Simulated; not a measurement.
**An S vacancy in spinel MgIn2S4, 55 atoms, charge 0**

Aim: let the atoms about the defect relax, then read the frontier levels by PBEsol, HSE06 and r²SCAN.

All numbers are computed with an electronic-structure code (PAW, plane waves).

## (1) The system as built

55 atoms (8 Mg, 16 In, 31 S); a = 10.759 Å, b = 10.759 Å, c = 10.759 Å, α = 90.00°, β = 90.00°, γ = 90.00°. All atoms were shaken off their sites by about 0.02 Å along each axis. Defect site 1: (0.493, 0.493, 0.257).

The runs, in order: (2) PBEsol relaxation at the single k point (¼, ¼, ¼), on 1 × NVIDIA H100 80GB HBM3 with 4 threads of AMD EPYC 7R13; (3) HSE06 single point at the single k point (¼, ¼, ¼), on 1 × NVIDIA H100 80GB HBM3 with 4 threads of AMD EPYC 7R13; (4) r²SCAN single point at the single k point (¼, ¼, ¼), on 1 × NVIDIA H100 80GB HBM3 with 4 threads of AMD EPYC 7R13.

## (2) Relaxation of the positions (PBEsol)

in.yaml

```yaml
crystal:
  lattice:
    - [10.758524, 0.000000, 0.000000]
    - [0.000000, 10.758524, 0.000000]
    - [0.000000, 0.000000, 10.758524]
  atoms:
    - { symbol: Mg, position: [0.873213, 0.373737, 0.375171] }
    - { symbol: Mg, position: [0.371486, 0.875982, 0.377870] }
    - { symbol: Mg, position: [0.374947, 0.375916, 0.873871] }
    - { symbol: Mg, position: [0.126131, 0.121653, 0.126808] }
    - { symbol: Mg, position: [0.874863, 0.875172, 0.875009] }
    - { symbol: Mg, position: [0.625673, 0.624659, 0.127275] }
    - { symbol: Mg, position: [0.623108, 0.126658, 0.624927] }
    - { symbol: Mg, position: [0.129181, 0.622625, 0.628230] }
    - { symbol: In, position: [0.500513, 0.001496, 0.004701] }
    - { symbol: In, position: [0.749455, 0.246644, 0.001176] }
    - { symbol: In, position: [0.753870, 0.000909, 0.249117] }
    - { symbol: In, position: [0.000009, 0.496853, 0.999535] }
    - { symbol: In, position: [0.247294, 0.750052, 0.001170] }
    - { symbol: In, position: [0.000865, 0.002257, 0.501521] }
    - { symbol: In, position: [0.498804, 0.499636, 0.503529] }
    - { symbol: In, position: [0.248056, 0.248130, 0.500410] }
    - { symbol: In, position: [0.247303, 0.496653, 0.253945] }
    - { symbol: In, position: [0.500832, 0.252096, 0.248750] }
    - { symbol: In, position: [0.748718, 0.747727, 0.497568] }
    - { symbol: In, position: [0.251937, 0.000092, 0.746434] }
    - { symbol: In, position: [0.748781, 0.495632, 0.752231] }
    - { symbol: In, position: [0.003135, 0.751440, 0.251961] }
    - { symbol: In, position: [0.000338, 0.250038, 0.752661] }
    - { symbol: In, position: [0.500087, 0.746352, 0.749527] }
    - { symbol: S, position: [0.507561, 0.005033, 0.242629] }
    - { symbol: S, position: [0.739984, 0.245181, 0.241606] }
    - { symbol: S, position: [0.507049, 0.241704, 0.008385] }
    - { symbol: S, position: [0.743211, 0.004545, 0.007784] }
    - { symbol: S, position: [0.007540, 0.507972, 0.242229] }
    - { symbol: S, position: [0.244516, 0.743009, 0.245563] }
    - { symbol: S, position: [0.008849, 0.742785, 0.004253] }
    - { symbol: S, position: [0.242665, 0.509681, 0.007647] }
    - { symbol: S, position: [0.009808, 0.007678, 0.741046] }
    - { symbol: S, position: [0.244001, 0.244633, 0.745729] }
    - { symbol: S, position: [0.007242, 0.244194, 0.508612] }
    - { symbol: S, position: [0.244597, 0.008811, 0.504610] }
    - { symbol: S, position: [0.256011, 0.256053, 0.254283] }
    - { symbol: S, position: [0.494480, 0.256985, 0.492953] }
    - { symbol: S, position: [0.256563, 0.494716, 0.493517] }
    - { symbol: S, position: [0.507031, 0.505334, 0.741282] }
    - { symbol: S, position: [0.741333, 0.744338, 0.740538] }
    - { symbol: S, position: [0.507148, 0.748043, 0.507275] }
    - { symbol: S, position: [0.743303, 0.508782, 0.507815] }
    - { symbol: S, position: [0.757761, 0.757415, 0.256422] }
    - { symbol: S, position: [0.994338, 0.990075, 0.254967] }
    - { symbol: S, position: [0.991707, 0.757394, 0.492367] }
    - { symbol: S, position: [0.757663, 0.992859, 0.493035] }
    - { symbol: S, position: [0.755836, 0.258990, 0.753020] }
    - { symbol: S, position: [0.991018, 0.492863, 0.760146] }
    - { symbol: S, position: [0.994420, 0.255190, 0.990745] }
    - { symbol: S, position: [0.756789, 0.492474, 0.994521] }
    - { symbol: S, position: [0.256415, 0.758033, 0.756420] }
    - { symbol: S, position: [0.492687, 0.995270, 0.757704] }
    - { symbol: S, position: [0.491695, 0.758321, 0.992455] }
    - { symbol: S, position: [0.253239, 0.993157, 0.987550] }
  symmetry: { detect: false }
kpoints:
  mp_grid: { grid: [1, 1, 1], shift: [0.25, 0.25, 0.25] }
hamiltonian:
  xc: pbesol
scf:
  occupations: { method: fermi_dirac, width: 0.01 }
relax:
  f_tol: 0.03
  max_steps: 80
  escape_saddle: false
  adjacent_minimum: "off"
output:
  forces: true
  eigenvalues: true
  populations: true
```

The run is started by

```sh
$ dft run in.yaml --threads 4 --pin off --max-ram 42750MiB --runs-dir r --events-out ev --progress --plain --backend cuda --devices 0, --max-vram 37GiB
```

Standard output:

```text
Pseudopotentials: kind: paw
Functional definition: PBEsol
  exchange = pbesol_x
  correlation = pbesol_c
Crystal: 55 atoms, lattice volume = 1245.254 Å³
Basis set: ecut = 420 eV, 24303 PW (Γ), exchange–correlation on 144×144×144 points (8 copies of the dense FFT grid, shifted against one another)
Bands: 292, of which v1, the nominal top of the filled ones, is band 237 counted from 1 (236 counted from 0)
Symmetry: 1 space group operations
k-points: 1
Non-local potential: Mg, projectors of the file, l = 0: 3, l = 1: 2, l = 2: 1
Non-local potential: In, projectors of the file, l = 0: 2, l = 1: 2, l = 2: 2, l = 3: 2
Non-local potential: S, projectors of the file, l = 0: 2, l = 1: 2, l = 2: 2
PAW form: soft (Blöchl's): semilocal exchange-correlation on the pseudo side does not see the compensation charge
PAW frozen core: Mg, regenerated for the run's functional, and the local potential with it (the file was generated under x = pbe(κ = 0.804, μ = 0.2195149727645171), c = pbe(β = 0.06672455060314922))
PAW frozen core: In, regenerated for the run's functional, and the local potential with it (the file was generated under x = pbe(κ = 0.804, μ = 0.2195149727645171), c = pbe(β = 0.06672455060314922))
PAW frozen core: S, regenerated for the run's functional, and the local potential with it (the file was generated under x = pbe(κ = 0.804, μ = 0.2195149727645171), c = pbe(β = 0.06672455060314922))
PAW one-centre angular grid: Mg, 110 points (default); XC on 64 Gauss nodes
PAW one-centre angular grid: In, 590 points (default); XC on 64 Gauss nodes
PAW one-centre angular grid: S, 110 points (default); XC on 64 Gauss nodes
Initial density: superposition of atomic densities (neutral atoms: chi_scale 0, normalization atom), corrected by the library's trained network
Initial wavefunctions: pseudopotential atomic-orbital guess
Functional: x = pbesol(κ = 0.804, μ = 0.12345679012345678), c = pbesol(β = 0.046)
SCF iter   1: F=—  HF=-131178.843256 eV  |F-HF|=—  |Δ(HF+E_count)|=         —  Δρ=5.64e-3  dr2=1.17e0  ethr=1.77e-3  ⟨swp⟩=6.0  Hψ=1081  notcnv=0  defer=27
preconditioner: auto → Resta (q_TF=auto, 2.323 Å⁻¹)  ε∞=3.8  [insulator: Δε(μ)=0.834 eV  Ē_g=12.767 eV  σ=0.010 eV  W_gap=1.00  n_scr=250 (ndim 8)  ℏωp=21.3 eV  f_vac=0.028  D(μ)=0.00/eV (n_scr^D=0)  ε∞_Penn≈3.8]
SCF iter   2: F=—  HF=-131178.584228 eV  |F-HF|=—  |Δ(HF+E_count)|=   2.59e-1  Δρ=2.34e-3  dr2=1.56e-1  ethr=2.48e-4  ⟨swp⟩=2.0  Hψ=341  notcnv=0  defer=51
SCF iter   3: F=—  HF=-131178.545745 eV  |F-HF|=—  |Δ(HF+E_count)|=   3.85e-2  Δρ=7.01e-4  dr2=1.35e-2  ethr=3.28e-5  ⟨swp⟩=3.0  Hψ=333  notcnv=0  defer=51
SCF iter   4: F=—  HF=-131178.543292 eV  |F-HF|=—  |Δ(HF+E_count)|=   2.45e-3  Δρ=2.32e-4  dr2=1.60e-3  ethr=2.84e-6  ⟨swp⟩=3.0  Hψ=547  notcnv=0  defer=51
SCF iter   5: F=—  HF=-131178.543236 eV  |F-HF|=—  |Δ(HF+E_count)|=   5.57e-5  Δρ=7.18e-5  dr2=1.43e-4  ethr=3.37e-7  ⟨swp⟩=2.0  Hψ=328  notcnv=0  defer=51
SCF iter   6: F=-131178.543247 eV  HF=-131178.543252 eV  |F-HF|=4.93e-6  |Δ(HF+E_count)|=   1.54e-5  Δρ=2.78e-5  dr2=2.16e-5  ethr=4.75e-9  ⟨swp⟩=14.0  Hψ=1885  notcnv=0
SCF 1 converged in 6 iterations: F = -131178.543247 eV  dr2 = 2.16e-5
relax step   1: F+E_penalty+E_count = -131178.54324684 eV  Δ(F+E_penalty+E_count) = +0.000e0 eV  max|allowed force component| = 5.194e-1 eV/Å  Δτ_max = 0.0000 Å  (6 SCF iters, dr2 threshold 2.25e-5 eV, accepted)
[... from here on, the SCF cycles and remarks between the steps are left out ...]
relax step   2: F+E_penalty+E_count = -131178.82714020 eV  Δ(F+E_penalty+E_count) = -2.839e-1 eV  max|allowed force component| = 2.872e-1 eV/Å  Δτ_max = 0.1864 Å  (6 SCF iters, dr2 threshold 1.69e-5 eV, accepted)
relax step   3: F+E_penalty+E_count = -131178.90914188 eV  Δ(F+E_penalty+E_count) = -8.200e-2 eV  max|allowed force component| = 1.660e-1 eV/Å  Δτ_max = 0.0708 Å  (6 SCF iters, dr2 threshold 5.16e-6 eV, accepted)
relax step   4: F+E_penalty+E_count = -131178.94878801 eV  Δ(F+E_penalty+E_count) = -3.965e-2 eV  max|allowed force component| = 1.341e-1 eV/Å  Δτ_max = 0.0659 Å  (5 SCF iters, dr2 threshold 8.43e-6 eV, accepted)
relax step   5: F+E_penalty+E_count = -131178.95888827 eV  Δ(F+E_penalty+E_count) = -1.010e-2 eV  max|allowed force component| = 1.486e-1 eV/Å  Δτ_max = 0.0497 Å  (5 SCF iters, dr2 threshold 6.01e-6 eV, accepted)
relax step   6: F+E_penalty+E_count = -131179.01832127 eV  Δ(F+E_penalty+E_count) = -5.943e-2 eV  max|allowed force component| = 2.493e-1 eV/Å  Δτ_max = 0.1961 Å  (6 SCF iters, dr2 threshold 1.44e-5 eV, accepted)
relax step   7: F+E_penalty+E_count = -131179.05803854 eV  Δ(F+E_penalty+E_count) = -3.972e-2 eV  max|allowed force component| = 2.568e-1 eV/Å  Δτ_max = 0.0543 Å  (5 SCF iters, dr2 threshold 6.22e-5 eV, accepted)
relax step   8: F+E_penalty+E_count = -131179.15082682 eV  Δ(F+E_penalty+E_count) = -9.279e-2 eV  max|allowed force component| = 2.197e-1 eV/Å  Δτ_max = 0.1954 Å  (5 SCF iters, dr2 threshold 6.59e-5 eV, accepted)
relax step   9: F+E_penalty+E_count = -131179.23649400 eV  Δ(F+E_penalty+E_count) = -8.567e-2 eV  max|allowed force component| = 1.156e-1 eV/Å  Δτ_max = 0.1950 Å  (5 SCF iters, dr2 threshold 3.53e-5 eV, accepted)
relax step  10: F+E_penalty+E_count = -131179.23630429 eV  Δ(F+E_penalty+E_count) = +1.897e-4 eV  max|allowed force component| = 4.108e-1 eV/Å  Δτ_max = 0.1911 Å  (7 SCF iters, dr2 threshold 3.69e-6 eV, rejected (line search))
relax step  11: F+E_penalty+E_count = -131179.23650014 eV  Δ(F+E_penalty+E_count) = -6.142e-6 eV  max|allowed force component| = 1.148e-1 eV/Å  Δτ_max = 0.0000 Å  (8 SCF iters, accepted)
relax step  12: F+E_penalty+E_count = -131179.23688731 eV  Δ(F+E_penalty+E_count) = -3.872e-4 eV  max|allowed force component| = 4.091e-1 eV/Å  Δτ_max = 0.1913 Å  (7 SCF iters, dr2 threshold 3.65e-6 eV, accepted)
relax step  13: F+E_penalty+E_count = -131179.19683478 eV  Δ(F+E_penalty+E_count) = +4.005e-2 eV  max|allowed force component| = 6.408e-1 eV/Å  Δτ_max = 0.1950 Å  (5 SCF iters, dr2 threshold 1.00e-4 eV, rejected (line search))
relax step  14: F+E_penalty+E_count = -131179.29887521 eV  Δ(F+E_penalty+E_count) = -6.199e-2 eV  max|allowed force component| = 6.118e-2 eV/Å  Δτ_max = 0.0757 Å  (8 SCF iters, accepted)
relax step  15: F+E_penalty+E_count = -131179.30509011 eV  Δ(F+E_penalty+E_count) = -6.215e-3 eV  max|allowed force component| = 2.666e-2 eV/Å  Δτ_max = 0.0252 Å  (7 SCF iters, accepted)
SCF converged after 7 iterations
Free energy (F): -131179.305090 eV
Harris-Foulkes:  -131179.305090 eV  (|F-HF|=1.80e-9)
Internal energy: -131179.305090 eV  (E = F + TS)
E sigma→0 (E₀):  -131179.305090 eV
Fermi energy:    6.996786 eV
--- Per-component energies (eV) ---
  E_band       = -3735.553055
  E_kinetic    = 7825.760772
  E_local      = -39298.459551  (includes V_loc(G=0)·N_el)
  E_nonlocal   = 7579.737610
  E_hartree    = 15019.595498
  E_xc         = -6613.158474
  E_vxc        = -4592.456160  (∫ρ·V_xc dr)
  E_paw        = -85754.667811  (= ΣΔE_a)
  E_vpaw       = -5289.328509  (= ΣTr[D̂ρ^β])
  E_aug_tail   = 0.000439  (compensation charges beyond the density's cutoff)
  E_ewald      = -29944.279339
  E_core_change = 6.165766  (= ΣΔE_core)
  E_smearing   = -0.000000  (= −TS)
  E_closure    = -0.000000  (closes the sum)
  Σ components = -131179.305090   (vs F -131179.305090, Δ=0.00e0)
--- Forces (eV/Å), atoms counted from 1 ---
  atom   1  Mg     0.00054232    -0.00164792    -0.00566166
  atom   2  Mg     0.00445969     0.01497498    -0.00957293
  atom   3  Mg     0.00727700     0.00631115     0.00717272
  atom   4  Mg     0.00396687     0.00158478     0.00847496
  atom   5  Mg    -0.00279174     0.00046117    -0.00194740
  atom   6  Mg    -0.01652630    -0.00138163     0.01291572
  atom   7  Mg    -0.00180681    -0.00196086     0.00083038
  atom   8  Mg     0.00325155     0.00183775     0.00161285
  atom   9  In     0.00592566     0.01092097     0.00047221
  atom  10  In    -0.01327750    -0.00287259     0.00989921
  atom  11  In    -0.00592129     0.01533584    -0.00940284
  atom  12  In     0.00892278     0.00018151     0.00727844
  atom  13  In     0.01027894     0.00236233     0.00179032
  atom  14  In     0.00430827     0.00392648    -0.00505128
  atom  15  In    -0.01497220    -0.00760212    -0.01045148
  atom  16  In    -0.00380596    -0.00124602    -0.00874545
  atom  17  In     0.02666292    -0.00710745     0.00790986
  atom  18  In     0.00569766     0.02104632    -0.00724928
  atom  19  In    -0.00430533    -0.00134967    -0.00056085
  atom  20  In     0.00496538    -0.00361888    -0.00142530
  atom  21  In    -0.00232924    -0.00076409     0.00042459
  atom  22  In     0.00682914    -0.00336050    -0.00410554
  atom  23  In    -0.00287028     0.00302020     0.00004335
  atom  24  In    -0.00585544     0.00570929     0.00201480
  atom  25  S     -0.00176511    -0.00685983     0.02626849
  atom  26  S      0.00534724    -0.01294904     0.00435843
  atom  27  S      0.00822959    -0.00587595    -0.01674281
  atom  28  S      0.01378823    -0.01010203    -0.00106403
  atom  29  S     -0.00924624     0.00072255     0.00333575
  atom  30  S     -0.01494935     0.00419461    -0.00348688
  atom  31  S     -0.00837527     0.00401156    -0.00621009
  atom  32  S     -0.02050331     0.00612793    -0.01139525
  atom  33  S     -0.00128476     0.00129417    -0.00310405
  atom  34  S     -0.01133306    -0.00269342    -0.00416043
  atom  35  S     -0.00572347    -0.00434979     0.01045038
  atom  36  S     -0.00557047    -0.00666110     0.00633511
  atom  37  S     -0.01171978    -0.00457270     0.00223676
  atom  38  S      0.00775046     0.00179341     0.01318306
  atom  39  S      0.00137995     0.00062617     0.01095157
  atom  40  S      0.00997376    -0.00097303    -0.00829364
  atom  41  S      0.00575652    -0.00339544    -0.00629535
  atom  42  S      0.01089487    -0.00249934     0.01040718
  atom  43  S      0.00534943     0.00621732     0.00699115
  atom  44  S      0.00411230     0.00257995     0.00682996
  atom  45  S     -0.00831529    -0.00704259     0.00667397
  atom  46  S     -0.00558378     0.00349509    -0.00074617
  atom  47  S      0.00956286    -0.00680400     0.00044809
  atom  48  S      0.00929058     0.00235681    -0.00263574
  atom  49  S     -0.00501201    -0.00105835     0.00089709
  atom  50  S     -0.00113214     0.00645930    -0.01066000
  atom  51  S      0.01517822    -0.00555352    -0.01395629
  atom  52  S     -0.00935246    -0.00554646    -0.00202343
  atom  53  S      0.00293749     0.00138448    -0.00528729
  atom  54  S      0.00262229    -0.00763306    -0.00668833
  atom  55  S     -0.01096492    -0.00144604    -0.00326239
  max |Σ_I F_I| component: 3.15e-5 eV/Å
--- Band table (eV) ---
  k-point 0: bands = [... 225 lower levels ..., "5.2362", "5.2916", "5.3337", "5.3689", "5.4613", "5.5296", "5.5748", "5.6089", "5.6322", "5.6992", "5.7657", "6.0654", "7.9284", "7.9650", "8.0551", "8.3065", "8.5044", "8.5969", "8.6542", "8.7521", "8.7743", "8.9124", "8.9440", "8.9840", ... 43 higher levels ...]
--- Relaxed structure (15 steps of the walk, 13 accepted, 0 SCFs on fresh bases) ---
  F+E_penalty+E_count = -131179.30509011 eV   max|allowed force component| = 2.666e-2 eV/Å
  atoms:
    - { symbol: Mg, position: [0.872491549535687, 0.36777319027772704, 0.3781624888883604] }
    - { symbol: Mg, position: [0.3792207589117337, 0.8668480487091477, 0.37190534302310446] }
[... 3 atoms left out ...]
    - { symbol: Mg, position: [0.6229373194318878, 0.6172665250959405, 0.12709581535919154] }
[... 8 atoms left out ...]
    - { symbol: In, position: [0.4967043566543246, 0.49163647610400396, 0.528484032331387] }
[... 1 atom left out ...]
    - { symbol: In, position: [0.2235035525536756, 0.4924674851592325, 0.25249330159489175] }
    - { symbol: In, position: [0.520726333155536, 0.35484166331008316, 0.22995980567892269] }
[... 7 atoms left out ...]
    - { symbol: S, position: [0.7428331929359923, 0.24442802041184714, 0.24047667544199733] }
[... 3 atoms left out ...]
    - { symbol: S, position: [0.2425456661910844, 0.7323556992937171, 0.24386493330198306] }
[... 6 atoms left out ...]
    - { symbol: S, position: [0.26947192882246557, 0.26273072120021945, 0.25014234941817615] }
    - { symbol: S, position: [0.499474367836357, 0.2619155475792843, 0.4800218888506718] }
    - { symbol: S, position: [0.26029412405528274, 0.4897633386838784, 0.4898722288554018] }
[... 16 atoms left out; the next input holds them all, rounded ...]
--- Löwdin populations: 55 sites ---
  site symbol       q [e]
     0     Mg      8.5690
     1     Mg      8.5741
     2     Mg      8.5701
     3     Mg      8.5726
     4     Mg      8.5699
     5     Mg      8.5975
     6     Mg      8.5771
     7     Mg      8.5730
     8     In     12.5492
     9     In     12.5383
    10     In     12.5471
    11     In     12.5414
    12     In     12.5431
    13     In     12.5474
    14     In     12.5557
    15     In     12.5454
    16     In     12.5575
    17     In     13.0177
    18     In     12.5448
    19     In     12.5431
    20     In     12.5351
    21     In     12.5403
    22     In     12.5426
    23     In     12.5369
    24      S      6.6094
    25      S      6.5184
    26      S      6.5235
    27      S      6.5261
    28      S      6.5066
    29      S      6.5095
    30      S      6.5107
    31      S      6.5168
    32      S      6.5204
    33      S      6.5275
    34      S      6.5272
    35      S      6.5140
    36      S      6.5036
    37      S      6.4946
    38      S      6.4995
    39      S      6.5040
    40      S      6.5116
    41      S      6.5173
    42      S      6.5170
    43      S      6.5318
    44      S      6.5189
    45      S      6.5241
    46      S      6.5163
    47      S      6.5176
    48      S      6.5184
    49      S      6.5165
    50      S      6.5146
    51      S      6.5240
    52      S      6.5205
    53      S      6.5241
    54      S      6.5171
  spilling = 0.004450 (of n_electrons = 474.000000)
```

Run time: 21 s. Hardware: 1 × NVIDIA H100 80GB HBM3 with 4 threads of AMD EPYC 7R13, shared host; peak host memory 1.5 GiB.

Step by step:

```
accepted step  energy change (eV)  largest force component (eV/Å)  SCF cycles
            1               0.000                           0.519           6
            2              -0.284                           0.287           6
            3              -0.366                           0.166           6
            4              -0.406                           0.134           5
            5              -0.416                           0.149           5
            6              -0.475                           0.249           6
            7              -0.515                           0.257           5
            8              -0.608                           0.220           5
            9              -0.693                           0.116           5
           10              -0.693                           0.115           8
           11              -0.694                           0.409           7
           12              -0.756                           0.061           8
           13              -0.762                           0.027           7
```

Largest shifts, less the median shift:

```
atom  shift (Å)      dx      dy      dz
In18      1.168   0.211   1.131  -0.200
In15      0.278  -0.025  -0.061   0.270
In17      0.260  -0.259  -0.020  -0.014
In11      0.217  -0.204   0.031   0.066
 S40      0.207   0.011   0.062   0.197
In16      0.183   0.129  -0.055  -0.117
 S37      0.177   0.142   0.097  -0.043
 S29      0.174  -0.171   0.028  -0.007
```

Neighbours of the vacant site, before and after:

```
atom  before (Å)  after (Å)  own shift (Å)
In18       2.592      1.542          1.144
 Mg6       2.454      2.392          0.085
In17       2.641      2.897          0.260
In15       2.651      2.918          0.283
 S37       3.601      3.449          0.168
 S38       3.586      3.451          0.158
 S39       3.593      3.537          0.077
 S30       3.794      3.730          0.118
```

Top filled level 6.065 eV, lowest empty level 7.928 eV: 1.86 eV apart at the single k point (¼, ¼, ¼).

(Part 1 of 3 ends here.)
